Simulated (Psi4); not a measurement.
**HF/def2-TZVP (core potential, sweep point 3) run of CH2InN (SMILES N#[C][InH2])**

What is the vertical ionisation energy of CH2InN at HF/def2-TZVP (core potential, sweep point 3)? 

The calculation is run with Psi4 1.11.

**1. Starting point**

CH2InN has 5 atoms, charge 0, and is taken as a singlet. SMILES: `N#[C][InH2]`. The coordinates come from a PBE0-D4/def2-TZVP relaxation.

Bond lengths: N1–C2 1.154 Å, C2–In3 2.136 Å, In3–H4 1.704 Å, In3–H5 1.704 Å. Angles: N1–C2–In3 180.0°, C2–In3–H4 114.3°, C2–In3–H5 114.4°, H4–In3–H5 131.3°.

**2. A single-point energy at HF/def2-TZVP (core potential, sweep point 3)**

input.in

```
memory 1600 MB

molecule geom {
  0 1
  N      0.144900    -1.912500     1.592000
  C      0.082200    -1.031400     0.848900
  In    -0.033600     0.599300    -0.526000
  H     -1.022800     0.306000    -1.881900
  H      0.879300     1.965100    -0.074400
  symmetry c1
}

set puream true
set scf_type pk

E, wfn = energy("scf/def2-TZVP", return_wfn=True)
```

Command:

```sh
$ psi4 input.in input.out -n 1
```

input.out, cut to the lines that bear on the results:

```text
[...]
    !!!  WARNING: ECP capability is in beta. Please check occupations closely.  !!!
[...]
  Running in c1 symmetry.
[...]
  Nuclear repulsion =   91.016401269210164
[...]
  Multiplicity = 1
[...]
  Nalpha       = 18
  Nbeta        = 18
[...]
    Number of basis functions: 124
[...]
   @RHF iter   1:  -282.64462696561634   -1.86875e+00   3.00387e-03 DIIS/ADIIS
[...]
   @RHF iter   9:  -282.70225554276078   -1.33833e-07   6.75419e-07 DIIS
[...]
    Orbital Energies [Eh]
    ---------------------
    Doubly Occupied:
       1A    -15.561273     2A    -11.236485     3A     -5.424536
       4A     -3.686388     5A     -3.677659     6A     -3.675513
       7A     -1.199898     8A     -1.075625     9A     -1.068425
      10A     -1.066602    11A     -1.065172    12A     -1.061716
      13A     -0.665919    14A     -0.560827    15A     -0.483525
      16A     -0.473161    17A     -0.460817    18A     -0.438245
[...]
  @RHF Final Energy:  -282.70225554276078
   => Energetics <=
    Nuclear Repulsion Energy =             91.0164012692101636
    One-Electron Energy =                -641.6737049798396129
    Two-Electron Energy =                 267.9550481678686538
    Total Energy =                       -282.7022555427607813
[...]
 Multipole Moments:
 ------------------------------------------------------------------------------------
     Multipole            Electronic (a.u.)      Nuclear  (a.u.)        Total (a.u.)
 ------------------------------------------------------------------------------------
 L = 1.  Multiply by 2.5417464519 to convert [e a0] to [Debye]
 Dipole X            :         -1.8150849            1.7154038           -0.0996812
 Dipole Y            :         25.5510563          -24.1470439            1.4040124
 Dipole Z            :        -21.5444122           20.3605645           -1.1838477
 Magnitude           :                                                    1.8392070
[...]
```

It took 6.6 s on 1 thread of Intel Xeon Platinum 8488C (Sapphire Rapids), shared host; peak memory 0.65 GiB.

**3. The doublet cation at the same level**

calc.dat

```
memory 1600 mb

molecule {
  1 2
  N      0.144900    -1.912500     1.592000
  C      0.082200    -1.031400     0.848900
  In    -0.033600     0.599300    -0.526000
  H     -1.022800     0.306000    -1.881900
  H      0.879300     1.965100    -0.074400
  symmetry c1
}

set {
  reference uhf
  puream true
  scf_type pk
  maxiter 150
}

e, wfn = energy("hf/def2-TZVP", return_wfn=True)
```

Command:

```sh
$ psi4 -i calc.dat -o calc.out -n 1
```

calc.out, cut to the lines that bear on the results:

```text
[...]
    !!!  WARNING: ECP capability is in beta. Please check occupations closely.  !!!
[...]
  Running in c1 symmetry.
[...]
  Nuclear repulsion =   91.016401269210164
[...]
  Multiplicity = 2
[...]
  Nalpha       = 18
  Nbeta        = 17
[...]
    Number of basis functions: 124
[...]
   @UHF iter   1:  -282.21371525125920   -1.43784e+00   2.96615e-03 ADIIS/DIIS
[...]
   @UHF iter  18:  -282.29993803311982   -3.25009e-07   7.61141e-07 DIIS
[...]
   @S^2 Observed:                9.788980621E-01
[...]
    Orbital Energies [Eh]
    ---------------------
    Alpha Occupied:
       1A    -15.763349     2A    -11.419382     3A     -5.691003
       4A     -3.951713     5A     -3.948241     6A     -3.940877
       7A     -1.403260     8A     -1.349530     9A     -1.336037
      10A     -1.334209    11A     -1.329473    12A     -1.325874
      13A     -0.914299    14A     -0.818191    15A     -0.796880
      16A     -0.704720    17A     -0.663689    18A     -0.656216
    Alpha Virtual:
      19A     -0.200766    20A     -0.138623    21A     -0.093462
      22A     -0.075315    23A     -0.049887    24A     -0.039655
      25A     -0.034454    26A      0.008817    27A      0.010395
[...]
  @UHF Final Energy:  -282.29993803311982
   => Energetics <=
    Nuclear Repulsion Energy =             91.0164012692101636
    One-Electron Energy =                -633.0396486948533266
    Two-Electron Energy =                 259.7233093925233334
    Total Energy =                       -282.2999380331198154
  UHF NO Occupations:
  HONO-2 :   16  A 1.9646938
  HONO-1 :   17  A 1.9396135
[...]
 Multipole Moments:
 ------------------------------------------------------------------------------------
     Multipole            Electronic (a.u.)      Nuclear  (a.u.)        Total (a.u.)
 ------------------------------------------------------------------------------------
 L = 1.  Multiply by 2.5417464519 to convert [e a0] to [Debye]
 Dipole X            :         -1.8571458            1.7154038           -0.1417420
 Dipole Y            :         26.1349710          -24.1470439            1.9879271
 Dipole Z            :        -22.0375845           20.3605645           -1.6770200
 Magnitude           :                                                    2.6046768
[...]
```

Wall time 8.7 s (1 thread of Intel Xeon Platinum 8488C (Sapphire Rapids), shared host); peak memory 0.66 GiB.

**4. Results**

At HF/def2-TZVP (core potential, sweep point 3):

| quantity | value |
| --- | --- |
| singlet CH2InN: total energy | -282.70226 Eh |
| singlet CH2InN: dipole moment | 4.67 D |
| singlet CH2InN: HOMO energy | -11.93 eV |
| singlet CH2InN: LUMO energy | -0.09 eV |
| singlet CH2InN: HOMO–LUMO gap | 11.83 eV |
| doublet cation: total energy | -282.29994 Eh |
| doublet cation: HOMO energy (highest over α and β) | -16.90 eV |
| doublet cation: LUMO energy (lowest over α and β) | -9.94 eV |
| doublet cation: ⟨S²⟩ | 0.979 |
| vertical ionisation energy (to the doublet cation) | 10.948 eV |

Removing an electron at fixed nuclei costs 10.95 eV (1056 kJ/mol). −ε(HOMO) before ionisation, 11.93 eV, is 0.98 eV above this ionisation energy. ⟨S²⟩ (doublet cation) is 0.98 where a pure doublet has 0.75: the reference is spin-contaminated.
